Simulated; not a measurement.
# K3AsOs: a trial structure relaxed, part 4 of 4

Aim: relax K3AsOs from this start, rhombohedral perovskite type (R-3c, No. 167), and see where it ends.

DFT PBE, scalar-relativistic, plane waves, PAW. Earlier steps stand in the parts before.

## (5) Changing settings: ecutrho_ratio 12, dr2_threshold 1.0e-05

Input file input.yaml:

```yaml
crystal:
  lattice:
    - [5.0489308691, 2.9150015964, 3.2023622878]
    - [-5.0489308691, 2.9150015964, 3.2023622878]
    - [0.0, -5.8300031928, 3.2023622878]
  atoms:
    - { symbol: K, position: [0.0873788889, 0.4126211111, 0.75] }
    - { symbol: K, position: [0.4126211111, 0.75, 0.0873788889] }
    - { symbol: K, position: [0.9126211111, 0.5873788889, 0.25] }
    - { symbol: K, position: [0.25, 0.9126211111, 0.5873788889] }
    - { symbol: K, position: [0.5873788889, 0.25, 0.9126211111] }
    - { symbol: K, position: [0.75, 0.0873788889, 0.4126211111] }
    - { symbol: As, position: [0.75, 0.75, 0.75] }
    - { symbol: As, position: [0.25, 0.25, 0.25] }
    - { symbol: Os, position: [0.5, 0.5, 0.5] }
    - { symbol: Os, position: [0.0, 0.0, 0.0] }
basis:
  ecutwfc: 420
  ecutrho_ratio: 12
kpoints:
  mp_grid: { grid: [6, 6, 6] }
hamiltonian:
  xc: pbe
scf:
  occupations: { method: gaussian, width: 0.02 }
  convergence: { dr2_threshold: 1.0e-05 }
output:
  forces: true
  eigenvalues: true
  stress: true
```

Launch:

```sh
> dft run input.yaml --threads 1 --pin off --max-ram 2560MiB --backend cpu --events-out ev --progress --plain --runs-dir out
```

The log of the run (excerpt; [...] marks lines left out):

```text
Warning: scf.convergence.dr2_threshold = 1e-5 eV is looser than this run's default, which is 1e-7 eV or tighter. The error in the forces grows as the threshold's square root, so leave the key out unless less accurate forces are enough
Warning: output.stress: scf.convergence.dr2_threshold = 1e-5 eV is looser than the 1e-9 eV advised for a printed stress (1e-10 eV for each atom of the cell: 10). What an SCF threshold leaves in a stress goes as its square root, and in the free energy as the threshold itself, and one [...]
Warning: RAYON_NUM_THREADS=1 ignored (pool sized by the plan → 1); use --threads N
[...]
Pseudopotentials: kind: paw
[...]
Fermi energy:    7.978164 eV
[...]
--- Forces (eV/Å), atoms counted from 1 ---
  atom   1  K      0.00056707     0.00000000    -0.00000000
  atom   2  K     -0.00028354    -0.00049110    -0.00000000
  atom   3  K     -0.00056707     0.00000000     0.00000000
  atom   4  K      0.00028354    -0.00049110     0.00000000
  atom   5  K      0.00028354     0.00049110     0.00000000
  atom   6  K     -0.00028354     0.00049110     0.00000000
  atom   7  As     0.00000000     0.00000000     0.00000000
  atom   8  As    -0.00000000     0.00000000     0.00000000
[...]
--- Stress (GPa, compression-positive) ---
        0.000646      -0.000000       0.000000
        0.000000       0.000646      -0.000000
        0.000000      -0.000000      -0.005828
  P = ⅓ Tr σ = -0.0015 GPa (-0.015 kbar)
--- Band table (eV; the first three rows and the last of 32) ---
[...]
```

Wall time 45 s (1 thread of Arm Neoverse V1, shared host); peak memory 1.2 GiB.

```tsv
run	ending	energy change	pressure (GPa)	gap (eV)	force (eV/Å)	cycles	time
step 4	converged	0	0.0	0.00	0.00	-	3.1 min
variant	converged	0.0 meV/atom	0.0	0.00	0.00	6	45 s
```

Changing the numerical grids and convergence setting hardly moves the energy: 0.0 meV/atom.

## (6) Relaxation repeated from the new cell

Input file input.yaml:

```yaml
crystal:
  lattice:
    - [5.0489308691, 2.9150015964, 3.2023622878]
    - [-5.0489308691, 2.9150015964, 3.2023622878]
    - [0.0, -5.8300031928, 3.2023622878]
  atoms:
    - { symbol: K, position: [0.0873788889, 0.4126211111, 0.75] }
    - { symbol: K, position: [0.4126211111, 0.75, 0.0873788889] }
    - { symbol: K, position: [0.9126211111, 0.5873788889, 0.25] }
    - { symbol: K, position: [0.25, 0.9126211111, 0.5873788889] }
    - { symbol: K, position: [0.5873788889, 0.25, 0.9126211111] }
    - { symbol: K, position: [0.75, 0.0873788889, 0.4126211111] }
    - { symbol: As, position: [0.75, 0.75, 0.75] }
    - { symbol: As, position: [0.25, 0.25, 0.25] }
    - { symbol: Os, position: [0.5, 0.5, 0.5] }
    - { symbol: Os, position: [0.0, 0.0, 0.0] }
basis:
  ecutwfc: 420
kpoints:
  mp_grid: { grid: [6, 6, 6] }
hamiltonian:
  xc: pbe
scf:
  occupations: { method: gaussian, width: 0.1 }
output:
  forces: true
  stress: true
  eigenvalues: true
relax:
  adjacent_minimum: "off"
  f_tol: 0.01
  max_steps: 80
  cell: { stress_tol: 0.05 }
```

Launch:

```sh
> dft run input.yaml --threads 1 --pin off --max-ram 2560MiB --backend cpu --events-out ev --progress --plain --runs-dir out
```

The log of the run (excerpt; [...] marks lines left out):

```text
Warning: RAYON_NUM_THREADS=1 ignored (pool sized by the plan → 1); use --threads N
[...]
[... 5 set-up lines as earlier in the session ...]
[...]
Crystal: 10 atoms, lattice volume = 282.787 Å³
[...]
    - { symbol: K, position: [0.5873788889000001, 0.2500000000000001, 0.9126211111000002] }
    - { symbol: K, position: [0.7500000000000002, 0.08737888890000012, 0.4126211111000001] }
    - { symbol: As, position: [0.7500000000000002, 0.7500000000000002, 0.7500000000000002] }
    - { symbol: As, position: [0.25000000000000006, 0.25000000000000006, 0.25000000000000006] }
    - { symbol: Os, position: [0.5000000000000001, 0.5000000000000001, 0.5000000000000001] }
    - { symbol: Os, position: [0.0, 0.0, 0.0] }
```

Run time: 1.8 min. Hardware: 1 thread of Arm Neoverse V1, shared host; peak memory 0.78 GiB.

Step by step:

```
step  E - E(step 1) (eV/cell)  largest force component (eV/Å)  pressure (GPa)  volume (Å³)
   1                   0.0000                          0.0003            0.01       282.79
   2                   0.0000                          0.0002            0.01       282.79
```

Step 1 is the start. Step 2 repeats the geometry before it on a plane-wave basis chosen anew for that cell, so its energy need not be comparable with the rows above.

Lengths and angles in the start's conventional setting:

|  | before | after | change |
| --- | --- | --- | --- |
| a (Å) | 10.098 | 10.098 | 0.0 % |
| b (Å) | 10.098 | 10.098 | 0.0 % |
| c (Å) | 9.607 | 9.607 | 0.0 % |
| volume (Å³/atom) | 28.28 | 28.28 | 0.0 % |
| shortest distance (Å) | 2.402 | 2.402 | 0.0 % |
| space group (0.01 Å) | R-3c | R-3c | same |

Forces and stress were held to the start's 12 operations: a distortion of lower symmetry was not tested.

## (7) Results

What follows sums up all 4 parts. Changes of volume or cell count from the first structure of part 1.

Formation energies count from the elements, computed with the same settings in runs not shown here.

```
                          quantity                                                                         value
               cell (conventional)  a = 10.098 Å, b = 10.098 Å, c = 9.607 Å, α = 90.00°, β = 90.00°, γ = 120.00°
                       space group                                                                R-3c (No. 167)
                            volume                                                                 28.28 Å³/atom
                   gap on the mesh                                                                  none (metal)
formation energy from the elements                                                                +0.301 eV/atom
```

In words: The space group stayed R-3c, and from the first guess the volume went from 23.00 to 28.28 Å³/atom. The formation energy of +0.30 eV/atom is positive, so the elements lie lower than this structure; another structure of the compound can lie lower. Spin-orbit coupling is left out, which matters for the bands of Os.

The gaps are Kohn-Sham values of a semilocal functional, not quasiparticle or optical gaps. Such gaps usually fall short of the measured ones.
